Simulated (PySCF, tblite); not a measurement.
# C5H11BrGeSi: geometry, infrared bands and NMR shifts

What infrared bands and NMR shifts should C5H11BrGeSi (`C=C[C@H]1C[Si@@H]([GeH2][Br])C1`) show?

The runs use tblite 0.8.0 and PySCF 2.14.0, with density-fitted response routines of our own; the level of theory stands in each step. All values are computed, except where a source is named. Atoms count from 0, in the outputs and in this text.

### 1 Starting geometry

19 atoms, charge 0, multiplicity 1; geometry from: force field or distance geometry start.

Bonds of the start (Å): C0–C1 1.32, C1–C2 1.53, C2–C3 1.53, C3–Si4 1.86, Si4–Ge5 2.32, Ge5–Br6 2.33, Si4–C7 1.85, C7–C2 1.54, C0–H8 1.09, C0–H9 1.09, C1–H10 1.08, C2–H11 1.12, C3–H12 1.12, C3–H13 1.11, Si4–H14 1.46, Ge5–H15 1.54, Ge5–H16 1.56, C7–H17 1.11, C7–H18 1.11.

### 2 Relaxing the molecule with GFN2-xTB

Job settings and geometry (Å):

```
{"job": {"kind": "relax", "xc": "GFN2-xTB", "basis": "xTB"}, "charge": 0, "multiplicity": 1}
C     -2.703400     0.182400    -1.100600
C     -1.714200     0.691300    -0.383800
C     -1.013500    -0.148400     0.687200
C     -0.163200    -1.264000     0.080200
Si     1.398700    -0.615300     0.852200
Ge     2.806300     0.293000    -0.749400
Br     1.556200     1.514000    -2.286400
C      0.119100     0.606800     1.407900
H     -3.045300    -0.839300    -0.951300
H     -3.204400     0.797900    -1.845200
H     -1.410100     1.714300    -0.546700
H     -1.763400    -0.545600     1.418900
H     -0.435600    -2.264900     0.513300
H     -0.106500    -1.265100    -1.024200
H      1.967100    -1.437700     1.915500
H      3.558200    -0.846500    -1.467700
H      3.834700     1.233700    -0.051100
H     -0.010400     0.579300     2.507300
H      0.319900     1.623300     1.016400
```

The run is started by

```sh
$ OMP_NUM_THREADS=1 python probes_run.py task.json out
```

One launch serves the whole session: the jobs run in the order shown.

What it wrote:

```text
step      E/eV     max force
  0    -653.98224    1.896
  1    -654.11943    0.638
  2    -654.18609    0.676
  3    -654.29190    0.762
  4    -654.34527    0.550
  5    -654.38156    0.542
  6    -654.40647    0.513
  7    -654.42575    0.360
  8    -654.43844    0.251
  9    -654.44741    0.270
 10    -654.45695    0.333
 11    -654.46395    0.229
 12    -654.46891    0.159
 13    -654.47239    0.147
 14    -654.47487    0.148
 15    -654.47626    0.075
 16    -654.47698    0.063
 17    -654.47757    0.063
 18    -654.47823    0.087
 19    -654.47886    0.065
 20    -654.47941    0.058
 21    -654.47990    0.052
 22    -654.48042    0.066
 23    -654.48093    0.058
 24    -654.48136    0.052
 25    -654.48175    0.051
 26    -654.48220    0.061
 27    -654.48271    0.067
 28    -654.48319    0.052
 29    -654.48358    0.055
 30    -654.48393    0.047
 31    -654.48428    0.059
 32    -654.48466    0.048
 33    -654.48507    0.048
 34    -654.48556    0.060
 35    -654.48621    0.072
 36    -654.48702    0.077
 37    -654.48794    0.073
 38    -654.48895    0.097
 39    -654.49020    0.135
 40    -654.49196    0.160
 41    -654.49437    0.161
 42    -654.49697    0.122
 43    -654.49885    0.086
 44    -654.49989    0.075
 45    -654.50011    0.133
 46    -654.50113    0.060
 47    -654.50168    0.053
 48    -654.50264    0.063
 49    -654.50347    0.091
 50    -654.50487    0.099
 51    -654.50648    0.094
 52    -654.50829    0.072
 53    -654.50990    0.100
 54    -654.51140    0.099
 55    -654.51244    0.182
 56    -654.51423    0.097
 57    -654.51606    0.088
 58    -654.52074    0.152
 59    -654.52237    0.089
 60    -654.52466    0.113
 61    -654.52728    0.149
 62    -654.52953    0.163
 63    -654.53333    0.165
 64    -654.53728    0.270
 65    -654.53839    0.331
 66    -654.54279    0.135
 67    -654.54466    0.119
 68    -654.54721    0.199
 69    -654.54905    0.139
 70    -654.55109    0.107
 71    -654.55300    0.113
 72    -654.55520    0.106
 73    -654.55640    0.205
 74    -654.55732    0.099
 75    -654.55815    0.069
 76    -654.55904    0.053
 77    -654.55938    0.052
 78    -654.56003    0.070
 79    -654.56050    0.075
 80    -654.56106    0.069
 81    -654.56158    0.068
 82    -654.56216    0.064
 83    -654.56270    0.052
 84    -654.56321    0.055
 85    -654.56368    0.049
 86    -654.56417    0.043
 87    -654.56470    0.047
 88    -654.56516    0.037
 89    -654.56539    0.060
 90    -654.56566    0.028
 91    -654.56578    0.025
 92    -654.56591    0.028
 93    -654.56604    0.035
 94    -654.56620    0.033
 95    -654.56630    0.017
 96    -654.56638    0.017
 97    -654.56644    0.018
 98    -654.56651    0.022
 99    -654.56659    0.025
100    -654.56667    0.021
101    -654.56674    0.018
102    -654.56682    0.020
103    -654.56690    0.024
104    -654.56696    0.021
105    -654.56701    0.018
106    -654.56705    0.013
107    -654.56708    0.012
108    -654.56710    0.011
109    -654.56712    0.011
110    -654.56713    0.010
111    -654.56715    0.008
```

Relaxation path: (not every step is listed)

```
step  energy from step 0 (eV)  largest force (eV/Å)
   0                   0.0000                1.8961
   1                  -0.1372                0.6383
   2                  -0.2038                0.6757
   3                  -0.3097                0.7617
   4                  -0.3630                0.5504
   5                  -0.3993                0.5423
   6                  -0.4242                0.5132
   7                  -0.4435                0.3601
   8                  -0.4562                0.2513
  17                  -0.4953                0.0631
  26                  -0.5000                0.0613
  35                  -0.5040                0.0720
  44                  -0.5177                0.0751
  53                  -0.5277                0.1004
  62                  -0.5473                0.1631
  71                  -0.5708                0.1127
  80                  -0.5788                0.0693
  89                  -0.5831                0.0602
  98                  -0.5843                0.0221
 106                  -0.5848                0.0125
 107                  -0.5848                0.0119
 108                  -0.5849                0.0114
 109                  -0.5849                0.0112
 110                  -0.5849                0.0103
 111                  -0.5849                0.0081
```

Distances of close pairs at the start and the end, largest changes first:

```csv
bond,before (Å),after (Å),change (Å)
Si4–Ge5,2.318,2.378,+0.060
Si4–C7,1.855,1.908,+0.054
C3–Si4,1.859,1.909,+0.050
C1–C2,1.531,1.491,-0.040
C3–H12,1.124,1.087,-0.037
Ge5–H16,1.559,1.528,-0.031
C2–H11,1.120,1.092,-0.029
Ge5–Br6,2.327,2.300,-0.028
```

The end geometry stands in the next job.

### 3 Vibrational analysis with GFN2-xTB

Job settings and geometry (Å):

```
{"job": {"kind": "ir", "xc": "GFN2-xTB", "basis": "xTB"}, "charge": 0, "multiplicity": 1}
C     -2.941665     0.469010    -0.833102
C     -1.645524     0.358776    -0.609993
C     -1.041687    -0.351092     0.553821
C     -0.055418    -1.463936     0.109893
Si     1.407658    -0.540973     0.916486
Ge     2.953915     0.368958    -0.644359
Br     1.971839     1.903601    -2.047544
C     -0.081177     0.571582     1.349890
H     -3.671514     0.034957    -0.168292
H     -3.328925     0.996819    -1.687621
H     -0.934146     0.807089    -1.293101
H     -1.830436    -0.752974     1.192644
H     -0.302281    -2.434019     0.534345
H     -0.022688    -1.581831    -0.973355
H      2.159918    -1.181991     1.999014
H      3.607640    -0.576701    -1.652772
H      4.149280     1.161650    -0.117753
H     -0.338463     0.631077     2.404475
H     -0.066127     1.589248     0.959861
```

What it wrote:

```text
mode    cm-1     km/mol
  1     -12.7      0.72
  2      32.3      0.09
  3      46.9      3.15
  4      71.5      0.19
  5     106.6      2.76
  6     136.3      7.30
  7     258.0     18.77
  8     285.0     24.79
  9     312.4      0.28
 10     315.3      0.51
 11     318.0      0.42
 12     385.9      1.64
 13     491.0     44.80
 14     570.9     62.95
 15     600.0    268.45
 16     608.4     38.36
 17     646.2      3.84
 18     657.4    442.74
 19     693.1     25.52
 20     723.3     32.75
 21     758.0    145.22
 22     812.7    121.02
 23     846.9    295.41
 24     880.3     12.59
 25     900.1     12.98
 26    1003.5      0.90
 27    1016.1      0.33
 28    1028.5      7.20
 29    1032.7     12.14
 30    1057.8      4.27
 31    1173.2      0.28
 32    1191.5      3.92
 33    1207.2      1.39
 34    1247.0      0.53
 35    1263.9      1.52
 36    1310.6      0.46
 37    1418.1      0.72
 38    1459.0     11.79
 39    1463.0      2.33
 40    1715.1      6.91
 41    1747.7    439.38
 42    1828.4    557.59
 43    2221.3    436.76
 44    2961.0     24.92
 45    2979.0     19.48
 46    2983.7     40.63
 47    3010.5     17.02
 48    3014.2     38.17
 49    3049.2     27.55
 50    3093.8     37.45
 51    3126.0     37.97
```

Hardware: 1 thread of Arm Neoverse N1, shared host.

Which atoms move in the most intense modes:

```csv
cm⁻¹,km/mol,atoms
600,268.4,"H14 31 %, Si4 20 %"
657,442.7,"H15 51 %, H16 37 %"
758,145.2,"C7 15 %, H18 14 %, C3 14 %, H13 13 %"
813,121.0,"C7 24 %, C3 24 %, Si4 17 %"
847,295.4,"H15 44 %, H16 43 %"
1748,439.4,"H15 54 %, H16 45 %"
1828,557.6,"H16 54 %, H15 45 %"
2221,436.8,H14 97 %
```

### 4 Shielding tensors: PBE0/pcSseg-1

Same as in step 3 but for these lines:

```diff
@@ -1,2 +1,2 @@
-{"job": {"kind": "ir", "xc": "GFN2-xTB", "basis": "xTB"}, "charge": 0, "multiplicity": 1}
+{"job": {"kind": "nmr", "xc": "PBE0", "basis": "pcSseg-1"}, "charge": 0, "multiplicity": 1}
 C     -2.941665     0.469010    -0.833102
```

With the program's defaults for keys left out, this is: GIAO PBE0/pcSseg-1 NMR shielding, non-relativistic, gas phase.

What it wrote:

```text
coarse grid: 74256 points
cycle   1  E = -5136.2475070950  dE = -1.061e+00  |g| = 1.163e+00  |ddm| = 4.157e+00
cycle   2  E = -5136.1835700339  dE =  6.394e-02  |g| = 1.088e+00  |ddm| = 1.414e+00
cycle   3  E = -5136.3453128213  dE = -1.617e-01  |g| = 2.374e-01  |ddm| = 1.075e+00
cycle   4  E = -5136.3559433814  dE = -1.063e-02  |g| = 6.968e-02  |ddm| = 2.791e-01
cycle   5  E = -5136.3568312381  dE = -8.879e-04  |g| = 2.219e-02  |ddm| = 7.297e-02
cycle   6  E = -5136.3569475742  dE = -1.163e-04  |g| = 4.811e-03  |ddm| = 2.091e-02
cycle   7  E = -5136.3569525912  dE = -5.017e-06  |g| = 1.098e-03  |ddm| = 5.598e-03
final grid: 153176 points
cycle   8  E = -5136.3569769994  dE =  5.844e-08  |g| = 1.395e-03  |ddm| = 3.835e-03
cycle   9  E = -5136.3569765252  dE =  4.742e-07  |g| = 1.974e-03  |ddm| = 2.726e-03
cycle  10  E = -5136.3569774717  dE = -9.466e-07  |g| = 2.120e-04  |ddm| = 1.586e-03
cycle  11  E = -5136.3569774829  dE = -1.119e-08  |g| = 3.134e-05  |ddm| = 2.008e-04
cycle  12  E = -5136.3569774831  dE = -2.219e-10  |g| = 9.804e-06  |ddm| = 4.186e-05
converged SCF energy = -5136.3569774831

GIAO shielding tensors (ppm)
atom      isotropic    diamagn.    paramagn.     s11        s22        s33       span
  0 C       70.716     252.487    -181.771    -33.261     87.823    157.585    190.846
  1 C       32.867     256.160    -223.294    -94.512     43.577    149.535    244.047
  2 C      144.127     251.621    -107.494    136.366    146.958    149.057     12.691
  3 C      167.999     252.591     -84.592    144.646    158.576    200.774     56.128
  4 Si     374.376     878.710    -504.334    314.067    389.813    419.249    105.183
  5 Ge    1458.757    2753.812   -1295.055   1297.521   1428.187   1650.563    353.042
  6 Br    2906.397    3125.521    -219.124   2801.304   2908.544   3009.343    208.039
  7 C      168.774     252.421     -83.647    145.156    158.285    202.880     57.724
  8 H       26.575      30.845      -4.270     23.251     25.117     31.357      8.105
  9 H       26.624      29.278      -2.653     23.840     24.729     31.304      7.464
 10 H       24.901      32.547      -7.646     21.554     22.498     30.651      9.097
 11 H       28.578      34.324      -5.746     25.938     26.119     33.677      7.739
 12 H       29.525      31.073      -1.548     25.590     27.252     35.733     10.143
 13 H       30.214      31.512      -1.298     27.120     29.074     34.450      7.330
 14 H       26.514      28.001      -1.487     22.592     25.135     31.813      9.221
 15 H       26.157      27.141      -0.984     18.379     22.236     37.856     19.477
 16 H       26.185      26.832      -0.647     18.011     22.220     38.325     20.314
 17 H       29.543      30.974      -1.432     25.587     27.218     35.823     10.235
 18 H       30.014      31.246      -1.231     26.621     29.706     33.716      7.095
```

Wall time 1.9 min (1 thread of Arm Neoverse N1, shared host); peak memory 1.1 GiB.

Shifts follow as δ = σ(reference) − σ, with reference shieldings (ppm) from runs at the same level and on the same kind of geometry: 1H TMS 31.72, 13C TMS 186.9, 29Si TMS 349.2, 73Ge GeMe4 1331, 79Br HBr 2622. The references are single molecules in the gas phase. Atoms listed in one row are averaged.

```
   atoms                                                    environment  σ (ppm)  δ (ppm)
      C1                                                      alkene CH     32.9    154.1
      C0                                           terminal =CH2 carbon     70.7    116.2
      C2                                                 allylic sp3 CH    144.1     42.8
  C3, C7                                           sp3 CH2 bonded to Si    168.4     18.5
     H10                                       hydrogen on an alkene CH    24.90     6.82
H15, H16                       hydrogen on a germanium bonded to Br, Si    26.17     5.55
     H14  hydrogen on a silicon bonded to 2 C, Ge, in a 4-membered ring    26.51     5.20
      H8                             hydrogen on a terminal =CH2 carbon    26.58     5.14
      H9                             hydrogen on a terminal =CH2 carbon    26.62     5.09
     H11                                  hydrogen on an allylic sp3 CH    28.58     3.14
H12, H17                            hydrogen on an sp3 CH2 bonded to Si    29.53     2.18
H13, H18                            hydrogen on an sp3 CH2 bonded to Si    30.11     1.60
     Si4             silicon bonded to 2 C, Ge, H, in a 4-membered ring    374.4    -25.2
     Ge5                                germanium bonded to Br, Si, 2 H     1459     -128
     Br6                                           bromine bonded to Ge     2906     -284
```

The run also stored atomic charges by several schemes (e):

```
 atoms  Mulliken    IAO  Hirshfeld  ESP fit
    C0     -0.13  -0.32      -0.11    -0.44
    C1     -0.16  -0.13      -0.04    -0.25
    C2     -0.29  -0.10      -0.02     0.50
C3, C7     -0.43  -0.53      -0.16    -0.69
   Si4      0.68   0.62       0.29     0.65
   Ge5      0.08   0.31       0.23    -0.07
   Br6     -0.37  -0.28      -0.14    -0.16
```

Mayer bond orders: C0–C1 2.00, C1–C2 0.98, C2–C3 0.96, C3–Si4 0.94, Si4–Ge5 0.85, Ge5–Br6 0.89, Si4–C7 0.95, C7–C2 0.96.

Ring of atoms C2, C3, Si4, C7: NICS(0) 2.0, NICS(1) 0.3, NICS(1)zz 4.9 ppm (means of both faces).

### 5 What came out

| quantity | value |
| --- | --- |
| strongest single infrared mode (GFN2-xTB) | 1828 cm⁻¹, 558 km/mol |
| zero-point energy (GFN2-xTB) | 85.9 kcal/mol |
| 13C shifts against TMS (PBE0/pcSseg-1, means over atoms taken as alike) | 154.1, 116.2, 42.8, 18.5 ppm |
| 1H shifts against TMS (PBE0/pcSseg-1, means over atoms taken as alike) | 6.82, 5.55, 5.20, 5.14, 5.09, 3.14, 2.18, 1.60 ppm |
| 29Si shifts against TMS (PBE0/pcSseg-1) | -25.2 ppm |
| 73Ge shifts against GeMe4 (PBE0/pcSseg-1) | -128 ppm |
| 79Br shifts against HBr (PBE0/pcSseg-1) | -284 ppm |

The optimisation took 111 steps and gained 0.585 eV; among the close pairs (by a distance rule), Si4–Ge5 changed most, from 2.318 to 2.378 Å. The lowest mode is slightly imaginary (13i cm⁻¹), a soft motion within the noise of the Hessian, so the minimum is not strictly shown. The strongest single mode, at 1828 cm⁻¹, moves mainly H16 and H15. GFN2-xTB is a fitted tight-binding method: band positions and strengths are rough. Its intensities can rank the bands wrongly. The most deshielded carbon is C1 (alkene CH), at 154.1 ppm: as expected for a trigonal carbon in a double bond. The most deshielded hydrogen is H10 (hydrogen on an alkene CH), at 6.82 ppm: olefinic region. At PBE0/pcSseg-1: Shielding is most anisotropic at Ge5 (span 353 ppm, paramagnetic term -1295 ppm). Spin-orbit coupling is left out, which matters for shieldings and couplings at and beside the heavy atoms.
